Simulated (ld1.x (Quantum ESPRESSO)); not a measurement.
# A TM potential for vanadium, from input to tests

Task: generate the file, and judge it by its errors in other configurations, its logarithmic derivatives, its ghosts and its cutoff.

Program: ld1.x (Quantum ESPRESSO) 7.5. Reference atom: LDA (PW92), scalar-relativistic, spherical and spin-unpolarised. All values are calculated.

## (1) Settings

Typed settings, in words:

| Property | Result |
| --- | --- |
| element | vanadium (V, Z = 23) |
| type | norm-conserving Troullier–Martins (Kleinman–Bylander form) |
| frozen core | [Ar] |
| valence charge | 5 |
| reference configuration | 3d3 4s1.5 4p0 (charge +0.5) |
| partial waves | 4s (bound): rc 2.35 bohr; 4p (bound, empty): rc 2.65 bohr; 3d (bound): rc 1.30 bohr; 4f channel at 0.15 Ry: rc 2.00 bohr |
| local potential | all-electron potential smoothed inside 1.40 bohr (lloc = -1) |
| core correction | not asked for |

The nodes and maxima of the atom's own shells, from an earlier all-electron run, set the scale for the radii.

All-electron outer shells of the reference configuration (LDA (PW92), scalar-relativistic, ld1.x):

```json
{"shell": "3s", "level (eV)": "-73.49", "outermost node (bohr)": "0.38", "outermost maximum (bohr)": "0.82"}
{"shell": "3p", "level (eV)": "-47.62", "outermost node (bohr)": "0.35", "outermost maximum (bohr)": "0.84"}
{"shell": "3d", "level (eV)": "-8.98", "outermost node (bohr)": "–", "outermost maximum (bohr)": "0.88"}
{"shell": "4s", "level (eV)": "-7.90", "outermost node (bohr)": "1.17", "outermost maximum (bohr)": "2.66"}
{"shell": "4p", "level (eV)": "-4.15", "outermost node (bohr)": "1.29", "outermost maximum (bohr)": "3.37"}
```

## (2) Generating the potential

File V.in:

```
 &input
   title='V', zed=23., rel=1, dft='PW', iswitch=3,
   config='[Ar] 3d3 4s1.5 4p0 4f-2',
   nld=4, rlderiv=2.90, eminld=-3.0, emaxld=5.0, deld=0.02
 /
 &inputp
   pseudotype=2, tm=.true., lloc=-1, rcloc=1.40,
   nlcc=.false.,
   file_pseudopw='V.UPF', file_wfcaegen='ae.wfc', file_wfcncgen='nc.wfc', file_beta='beta', file_chi='chi'
 /
4
4S  1  0   1.50   0.00  2.35  2.35  0.0
4P  2  1   0.00   0.00  2.65  2.65  0.0
3D  3  2   3.00   0.00  1.30  1.30  0.0
4F  4  3  -2.00   0.15  2.00  2.00  0.0
 &test
   configts(1)='3d3 4s1.5 4p0'
 /
```

The run is started by

```sh
$ ld1.x < V.in > V.out
```

The output, V.out (without the banner and most projector matrices):

```text
     Program LD1 v.7.5
     --------------------------- All-electron run ----------------------------

     V
     scalar relativistic calculation

     atomic number is 23.00
     dft =PW   lsd =0 sic =0 latt =0  beta=0.20 tr2=1.0E-14
     Exchange-correlation= PW
                           (   1   4   0   0   0   0   0)
     mesh =1181 r(mesh) = 100.93793 a.u. xmin = -7.00 dx = 0.01250
     1 Ry =  13.60569312 eV, c = 137.03599908

     n l     nl                  e(Ry)          e(Ha)          e(eV)
     1 0     1S 1( 2.00)      -393.5730      -196.7865     -5354.8333
     2 0     2S 1( 2.00)       -44.4441       -22.2220      -604.6923
     2 1     2P 1( 6.00)       -37.2231       -18.6115      -506.4456
     3 0     3S 1( 2.00)        -5.4014        -2.7007       -73.4895
     3 1     3P 1( 6.00)        -3.5000        -1.7500       -47.6200
     3 2     3D 1( 3.00)        -0.6602        -0.3301        -8.9818
     4 0     4S 1( 1.50)        -0.5807        -0.2903        -7.9008
     4 1     4P 1( 0.00)        -0.3049        -0.1524        -4.1481

     final scf error:  7.9E-15 reached in  28 iterations

     Etot =   -1893.889109 Ry,    -946.944555 Ha,  -25767.674027 eV

     Ekin =    1910.423505 Ry,     955.211753 Ha,   25992.635950 eV
     Encl =   -4505.929426 Ry,   -2252.964713 Ha,  -61306.293010 eV
     Eh   =     787.695539 Ry,     393.847769 Ha,   10717.143774 eV
     Exc  =     -86.078727 Ry,     -43.039363 Ha,   -1171.160741 eV

     normalization and overlap integrals

     s(1S/1S) =  1.000000  <r> =   0.0666  <r2> =    0.0060  r(max) =   0.0435
     s(2S/2S) =  1.000000  <r> =   0.3091  <r2> =    0.1129  r(max) =   0.2565
     s(2P/2P) =  1.000000  <r> =   0.2745  <r2> =    0.0929  r(max) =   0.2074
     s(3S/3S) =  1.000000  <r> =   0.9506  <r2> =    1.0439  r(max) =   0.8204
     s(3P/3P) =  1.000000  <r> =   1.0181  <r2> =    1.2239  r(max) =   0.8411
     s(3D/3D) =  1.000000  <r> =   1.4144  <r2> =    2.6679  r(max) =   0.8843
     s(4S/4S) =  1.000000  <r> =   3.1541  <r2> =   11.3980  r(max) =   2.6565
     s(4P/4P) =  1.000000  <r> =   4.0549  <r2> =   19.0064  r(max) =   3.3686

     ------------------------ End of All-electron run ------------------------

     --------------------- Generating NC pseudopotential ---------------------

      Generating local potential from pseudized AE potential:
      Matching radius rcloc =   1.4000

      Local pseudo, rcloc= 1.404 Estimated cut-off energy=    12.35 Ry

      Wfc   4S  rcut= 2.374  Using Troullier-Martins method

      Wfc   4P  rcut= 2.623  Using Troullier-Martins method

      Wfc   3D  rcut= 1.303  Using Troullier-Martins method

      Wfc   4F  rcut= 1.993  Using Troullier-Martins method

     ------------------- End of pseudopotential generation -------------------

     [... the all-electron block is printed once more ...]


     Computing logarithmic derivative in   2.91764
     Computing logarithmic derivative in   2.91764
     Computing the partial wave expansion
     R is outside the sphere for l=    0 j= 0.00
     R is outside the sphere for l=    1 j= 0.00
     R is outside the sphere for l=    2 j= 0.00
     R is outside the sphere for l=    3 j= 0.00

     ---------------------- Testing the pseudopotential ----------------------

     V
     scalar relativistic calculation

     atomic number is 23.00   valence charge is  5.00
     dft =PW   lsd =0 sic =0 latt =0  beta=0.20 tr2=1.0E-14
     mesh =1181 r(mesh) = 100.93793 xmin = -7.00 dx = 0.01250

     n l     nl             e AE (Ry)        e PS (Ry)    De AE-PS (Ry)
     3 2     3D   1( 3.00)       -0.66015       -0.66015       -0.00000
     1 0     4S   1( 1.50)       -0.58070       -0.58070        0.00000
     2 1     4P   1( 0.00)       -0.30488       -0.30488       -0.00000

     eps = 2.8E-17  iter =  4

     Etot =   -1893.889109 Ry,    -946.944555 Ha,  -25767.674027 eV
     Etotps =   -11.681015 Ry,      -5.840508 Ha,    -158.928306 eV

     Ekin =      25.088909 Ry,      12.544455 Ha,     341.352001 eV
     Encl =     -36.171629 Ry,     -18.085815 Ha,    -492.140088 eV
     Ehrt =       9.713874 Ry,       4.856937 Ha,     132.163985 eV
     Ecxc =      -2.885316 Ry,      -1.442658 Ha,     -39.256729 eV
     Epseu=      -7.426852 Ry,      -3.713426 Ha,    -101.047476 eV

     ---------------------- End of pseudopotential test ----------------------
```

Wall time 1.4 s (1 thread of Neoverse-V2, shared host). This counts the later configuration tests of the new file too.

Partial waves on a coarse radial grid (AE all-electron, PS pseudo):

```csv
r (bohr),3d AE,3d PS
0.132,0.0753,0.0225
0.265,0.2868,0.1554
0.398,0.5054,0.4011
0.530,0.6674,0.6517
0.663,0.7661,0.8082
0.795,0.8105,0.8539
0.928,0.8168,0.8372
1.060,0.7986,0.8027
1.193,0.7653,0.7655
1.325,0.7243,0.7243
1.458,0.6791,0.6791
1.590,0.6331,0.6331
1.723,0.5874,0.5874
1.855,0.5436,0.5436
1.988,0.5017,0.5017
2.120,0.4624,0.4624
2.252,0.4258,0.4258
2.385,0.3914,0.3914
2.518,0.3594,0.3594
2.650,0.3300,0.3300
2.782,0.3029,0.3029
2.915,0.2776,0.2776
3.048,0.2542,0.2542
3.180,0.2329,0.2329
3.312,0.2132,0.2132
3.445,0.1949,0.1949
```

## (3) Testing the new file in other configurations

File V.test.in:

```
 &input
   title='V', zed=23., rel=1, dft='PW', iswitch=2,
   config='[Ar] 3d3 4s1.5 4p0 4f-2'
 /
 &test
   file_pseudo='V.UPF', nconf=10,
   configts(1)='3d3 4s1.5 4p0',
   configts(2)='3d3 4s2 4p0',
   configts(3)='3d3 4s1 4p0',
   configts(4)='3d3 4s0 4p0',
   configts(5)='3d4 4s1 4p0',
   configts(6)='3d2 4s2 4p1',
   configts(7)='3d3 4s0 4p2',
   configts(8)='3d3 4s0 4p1',
   configts(9)='3d3 4s1.5 4p0', lsdts(9)=1,
   configts(10)='3d3 4s2 4p0', lsdts(10)=1
 /
```

The run is started by

```sh
$ ld1.x < V.test.in > V.test.out
```

V.test.out, the pseudopotential blocks, each with the warnings that came before it:

```text
     ---------------------- Testing the pseudopotential ----------------------

     V
     scalar relativistic calculation

     atomic number is 23.00   valence charge is  5.00
     dft =PW   lsd =0 sic =0 latt =0  beta=0.20 tr2=1.0E-14
     mesh =1181 r(mesh) = 100.93793 xmin = -7.00 dx = 0.01250

     n l     nl             e AE (Ry)        e PS (Ry)    De AE-PS (Ry)
     3 2     3D   1( 3.00)       -0.66015       -0.66015       -0.00000
     1 0     4S   1( 1.50)       -0.58070       -0.58070        0.00000
     2 1     4P   1( 0.00)       -0.30488       -0.30488       -0.00000

     eps = 1.8E-16  iter =  4

     Etot =   -1893.889109 Ry,    -946.944555 Ha,  -25767.674027 eV
     Etotps =   -11.681015 Ry,      -5.840508 Ha,    -158.928307 eV

     Ekin =      25.088909 Ry,      12.544455 Ha,     341.352001 eV
     Encl =     -36.171629 Ry,     -18.085815 Ha,    -492.140089 eV
     Ehrt =       9.713874 Ry,       4.856937 Ha,     132.163985 eV
     Ecxc =      -2.885316 Ry,      -1.442658 Ha,     -39.256729 eV
     Epseu=      -7.426852 Ry,      -3.713426 Ha,    -101.047476 eV

     ---------------------- End of pseudopotential test ----------------------

     ---------------------- Testing the pseudopotential ----------------------

     V
     [...]
     n l     nl             e AE (Ry)        e PS (Ry)    De AE-PS (Ry)
     3 2     3D   1( 3.00)       -0.39554       -0.39724        0.00170
     1 0     4S   1( 2.00)       -0.35620       -0.35650        0.00030
     2 1     4P   1( 0.00)       -0.11216       -0.11228        0.00011

     eps = 5.1E-16  iter = 10

     Etot =   -1894.122584 Ry,    -947.061292 Ha,  -25770.850618 eV
     Etotps =   -11.914608 Ry,      -5.957304 Ha,    -162.106496 eV
     dEtot_ae =      -0.233475 Ry
     dEtot_ps =      -0.233593 Ry,   Delta E=       0.000117 Ry

     [...]
     ---------------------- End of pseudopotential test ----------------------

     ---------------------- Testing the pseudopotential ----------------------

     V
     [...]
     n l     nl             e AE (Ry)        e PS (Ry)    De AE-PS (Ry)
     3 2     3D   1( 3.00)       -0.94944       -0.94670       -0.00275
     1 0     4S   1( 1.00)       -0.82016       -0.81915       -0.00101
     2 1     4P   1( 0.00)       -0.51546       -0.51540       -0.00006

     eps = 9.5E-15  iter =  7

     Etot =   -1893.539440 Ry,    -946.769720 Ha,  -25762.916537 eV
     Etotps =   -11.331533 Ry,      -5.665766 Ha,    -154.173354 eV
     dEtot_ae =       0.349669 Ry
     dEtot_ps =       0.349483 Ry,   Delta E=       0.000186 Ry

     [...]
     ---------------------- End of pseudopotential test ----------------------

     ---------------------- Testing the pseudopotential ----------------------

     V
     [...]
     n l     nl             e AE (Ry)        e PS (Ry)    De AE-PS (Ry)
     3 2     3D   1( 3.00)       -1.58660       -1.57270       -0.01389  !
     1 0     4S   1( 0.00)       -1.31446       -1.30531       -0.00915  !
     2 1     4P   1( 0.00)       -0.95064       -0.95778        0.00714  !

     eps = 4.3E-16  iter =  9

     Etot =   -1892.470887 Ry,    -946.235444 Ha,  -25748.378139 eV
     Etotps =   -10.266799 Ry,      -5.133399 Ha,    -139.686916 eV
     dEtot_ae =       1.418222 Ry
     dEtot_ps =       1.414216 Ry,   Delta E=       0.004006 Ry

     [...]
     ---------------------- End of pseudopotential test ----------------------

     Warning: n=2, l=1 expected 0 nodes, found 1
     ---------------------- Testing the pseudopotential ----------------------

     V
     [...]
     n l     nl             e AE (Ry)        e PS (Ry)    De AE-PS (Ry)
     3 2     3D   1( 4.00)       -0.19290       -0.18829       -0.00461
     1 0     4S   1( 1.00)       -0.29698       -0.30139        0.00441
     2 1     4P   1( 0.00)       -0.08350       -0.08350        0.00000

     eps = 7.5E-15  iter = 10

     Etot =   -1894.083264 Ry,    -947.041632 Ha,  -25770.315643 eV
     Etotps =   -11.869889 Ry,      -5.934944 Ha,    -161.498065 eV
     dEtot_ae =      -0.194155 Ry
     dEtot_ps =      -0.188874 Ry,   Delta E=      -0.005281 Ry

     [...]
     ---------------------- End of pseudopotential test ----------------------

     ---------------------- Testing the pseudopotential ----------------------

     V
     [...]
     n l     nl             e AE (Ry)        e PS (Ry)    De AE-PS (Ry)
     3 2     3D   1( 2.00)       -0.79819       -0.78145       -0.01675  !
     1 0     4S   1( 2.00)       -0.49169       -0.47575       -0.01594  !
     2 1     4P   1( 1.00)       -0.19675       -0.19182       -0.00493

     eps = 7.7E-15  iter = 14

     Etot =   -1893.687583 Ry,    -946.843791 Ha,  -25764.932125 eV
     Etotps =   -11.471403 Ry,      -5.735701 Ha,    -156.076385 eV
     dEtot_ae =       0.201526 Ry
     dEtot_ps =       0.209612 Ry,   Delta E=      -0.008086 Ry

     [...]
     ---------------------- End of pseudopotential test ----------------------

     ---------------------- Testing the pseudopotential ----------------------

     V
     [...]
     n l     nl             e AE (Ry)        e PS (Ry)    De AE-PS (Ry)
     3 2     3D   1( 3.00)       -0.58077       -0.57947       -0.00129
     1 0     4S   1( 0.00)       -0.47032       -0.46863       -0.00169
     2 1     4P   1( 2.00)       -0.20009       -0.19952       -0.00057

     eps = 3.7E-16  iter = 11

     Etot =   -1893.608390 Ry,    -946.804195 Ha,  -25763.854655 eV
     Etotps =   -11.400871 Ry,      -5.700436 Ha,    -155.116755 eV
     dEtot_ae =       0.280719 Ry
     dEtot_ps =       0.280144 Ry,   Delta E=       0.000575 Ry

     [...]
     ---------------------- End of pseudopotential test ----------------------

     ---------------------- Testing the pseudopotential ----------------------

     V
     [...]
     n l     nl             e AE (Ry)        e PS (Ry)    De AE-PS (Ry)
     3 2     3D   1( 3.00)       -1.03486       -1.02341       -0.01144  !
     1 0     4S   1( 0.00)       -0.87285       -0.86702       -0.00583  !
     2 1     4P   1( 1.00)       -0.56310       -0.56039       -0.00271

     eps = 3.9E-15  iter = 10

     Etot =   -1893.232565 Ry,    -946.616283 Ha,  -25758.741292 eV
     Etotps =   -11.026556 Ry,      -5.513278 Ha,    -150.023937 eV
     dEtot_ae =       0.656544 Ry
     dEtot_ps =       0.654459 Ry,   Delta E=       0.002085 Ry

     [...]
     ---------------------- End of pseudopotential test ----------------------

     ---------------------- Testing the pseudopotential ----------------------

     V
     [...]
     n l     nl             e AE (Ry)        e PS (Ry)    De AE-PS (Ry)
     3 2     3D   1( 3.00)       -0.72274       -0.77569        0.05295  !
     1 0     4S   1( 1.00)       -0.61234       -0.61257        0.00023
     2 1     4P   1( 0.00)       -0.32501       -0.32504        0.00003
     3 2     3D   2( 0.00)       -0.54236       -0.24220       -0.30016  !
     1 0     4S   2( 0.50)       -0.52743       -0.50302       -0.02441  !
     2 1     4P   2( 0.00)       -0.27259       -0.27259        0.00000

     eps = 1.2E-15  iter = 12

     Etot =   -1894.034645 Ry,    -947.017323 Ha,  -25769.654147 eV
     Etotps =   -12.066402 Ry,      -6.033201 Ha,    -164.171767 eV
     dEtot_ae =      -0.145536 Ry
     dEtot_ps =      -0.385387 Ry,   Delta E=       0.239851 Ry

     [...]
     ---------------------- End of pseudopotential test ----------------------

     ---------------------- Testing the pseudopotential ----------------------

     V
     [...]
     n l     nl             e AE (Ry)        e PS (Ry)    De AE-PS (Ry)
     3 2     3D   1( 3.00)       -0.45396       -0.51009        0.05613  !
     1 0     4S   1( 1.00)       -0.37691       -0.37969        0.00278
     2 1     4P   1( 0.00)       -0.12192       -0.12338        0.00147
     3 2     3D   2( 0.00)       -0.28793       -0.08638       -0.20155  !
     1 0     4S   2( 1.00)       -0.32584       -0.31027       -0.01557  !
     2 1     4P   2( 0.00)       -0.10009       -0.10009        0.00000

     eps = 5.0E-15  iter = 14

     Etot =   -1894.247629 Ry,    -947.123815 Ha,  -25772.551940 eV
     Etotps =   -12.269592 Ry,      -6.134796 Ha,    -166.936298 eV
     dEtot_ae =      -0.358520 Ry
     dEtot_ps =      -0.588576 Ry,   Delta E=       0.230056 Ry

     [...]
     ---------------------- End of pseudopotential test ----------------------
```

The tests as a table, with energies relative to 3d3 4s1.5 4p0. Spin-polarised rows fill open shells by Hund's rule and count from the unpolarised reference. A star marks tests that logged a warning.

```csv
valence configuration,charge,ΔE all-electron (eV),error AE − PS (meV)
3d3 4s2 4p0,0,-3.177,+1.6
3d3 4s1 4p0,+1,4.757,+2.5
3d3 4s0 4p0,+2,19.296,+55
3d4 4s1 4p0 *,0,-2.642,-72
3d2 4s2 4p1,0,2.742,-110
3d3 4s0 4p2,0,3.819,+7.8
3d3 4s0 4p1,+1,8.933,+28
3d3 4s1.5 4p0 (spin-polarised),+0.5,-1.980,+3263
3d3 4s2 4p0 (spin-polarised),0,-4.878,+3130
```

## (4) Logarithmic derivatives

Taken from the files of the generation run. The phase is arctan(r·u′/u) with u = r·R, unwrapped, with energies in Ry. A pole is an energy at which the radial function vanishes at the test radius. The pseudo phase is shifted by a multiple of π to meet the all-electron one at the reference energy. Levels narrower than the energy grid can be missing from the poles. The last column is the largest difference on the grid between −1 and +1 Ry.

| channel | radius (bohr) | reference (Ry) | poles AE | poles PS | window around the reference with phases within 0.05 rad (Ry) | largest difference near zero (rad) |
| --- | --- | --- | --- | --- | --- | --- |
| s | 2.92 | -0.58 | 0.96 | 0.89 | below 2.0 | 0.010 |
| p | 2.92 | -0.30 | 1.77 | 0.17, 2.11 | below -0.1 | 3.061 |
| d | 2.92 | -0.66 | -0.52, 3.15 | -0.52, 3.21 | the whole range | 0.019 |
| f | 2.92 | 0.15 | 3.36 | 3.37 | the whole range | 0.000 |

Phases (rad) along the scan:

```csv
E (Ry),p AE,p PS,d AE,d PS
-3.00,1.360,1.345,1.365,1.365
-2.52,1.328,1.318,1.344,1.344
-2.04,1.289,1.279,1.313,1.313
-1.56,1.230,1.220,1.261,1.261
-1.08,1.122,1.111,1.122,1.122
-0.60,0.865,0.858,-1.394,-1.394
-0.12,-0.013,-0.039,-1.847,-1.846
0.36,-1.054,-3.897,-2.062,-2.059
0.84,-1.370,-4.430,-2.600,-2.581
1.32,-1.499,-4.589,-3.866,-3.835
1.80,-1.575,-4.673,-4.394,-4.381
2.28,-1.633,-4.731,-4.571,-4.562
2.76,-1.688,-4.782,-4.662,-4.654
3.24,-1.756,-4.834,-4.723,-4.715
3.72,-1.862,-4.902,-4.776,-4.766
4.20,-2.098,-5.019,-4.833,-4.817
4.68,-2.944,-5.317,-4.908,-4.881
```

## (5) Plane-wave convergence, by spherical Bessel functions

A separate test, outside the generator: the pseudo-atom's Hamiltonian at the reference potential is diagonalised in spherical Bessel functions j_l(qr) that vanish at 20 bohr, with q² up to the cutoff.

All-electron valence levels (Ry): 4s -0.5807, 4p -0.3049, 3d -0.6602. The lowest levels of each channel (Ry) by cutoff; the last column sums, over occupied levels, occupation times the distance from the level at 400 Ry. A positive value at high cutoff is not a bound level.

```csv
cutoff (Ry),s #1,s #2,p #1,d #1,f #1,Σ f·Δε (mRy)
8,-1.5501,-0.5757,-0.3046,-0.1029,0.0303,1679.2
18,-4.1032,-0.5806,-0.3048,-0.1402,0.0303,1559.9
40,-4.5823,-0.5807,-0.3049,-0.2886,0.0303,1114.6
60,-4.5978,-0.5807,-0.3049,-0.5056,0.0303,463.6
110,-4.5983,-0.5807,-0.3049,-0.6586,0.0303,4.8
140,-4.5983,-0.5807,-0.3049,-0.6600,0.0303,0.4
180,-4.5983,-0.5807,-0.3049,-0.6601,0.0303,0.2
400,-4.5983,-0.5807,-0.3049,-0.6602,0.0303,0.0
```

The sum stays within 10 mRy from 110 Ry and within 1 mRy from 140 Ry. The sum leaves out empty levels, which can need more. Ghost test: ghost state, bound below the all-electron valence or empty levels of the same l: s at -62.6 eV.

## (6) Results

| quantity | value |
| --- | --- |
| cutoffs for 10 and 1 mRy, occupied levels | 110 Ry and 140 Ry |
| bound ghosts | s at -62.56 eV |
| largest test error (AE − PS), unpolarised tests | -110 meV, for 3d2 4s2 4p1 |
| largest phase difference near zero energy, channels read | 3.061 rad |

A bound ghost (s) makes it unfit for use: electrons can fall into a state that the atom doesn't have. By total energies transferability is poor: the largest error is 110 meV on 2.7 eV, for 3d2 4s2 4p1. The spin-polarised tests miss by far more, up to 3263 meV (3d3 4s1.5 4p0). It counts as hard, with 110 Ry needed at the looser tolerance. The slowest occupied level is 3d: taken alone it needs 120 Ry to come within 1 mRy, against 15 Ry for 4s. Of the channels read, p scatters worst near zero energy, by up to 3.06 rad. A step near π is an extra or missing state, not a misfit of shape. The pseudo curves have a pole with no partner nearby in the atom's: p at 0.17 Ry. At positive energy that is a spurious or a displaced resonance. All of this concerns the isolated atom, not yet a solid.
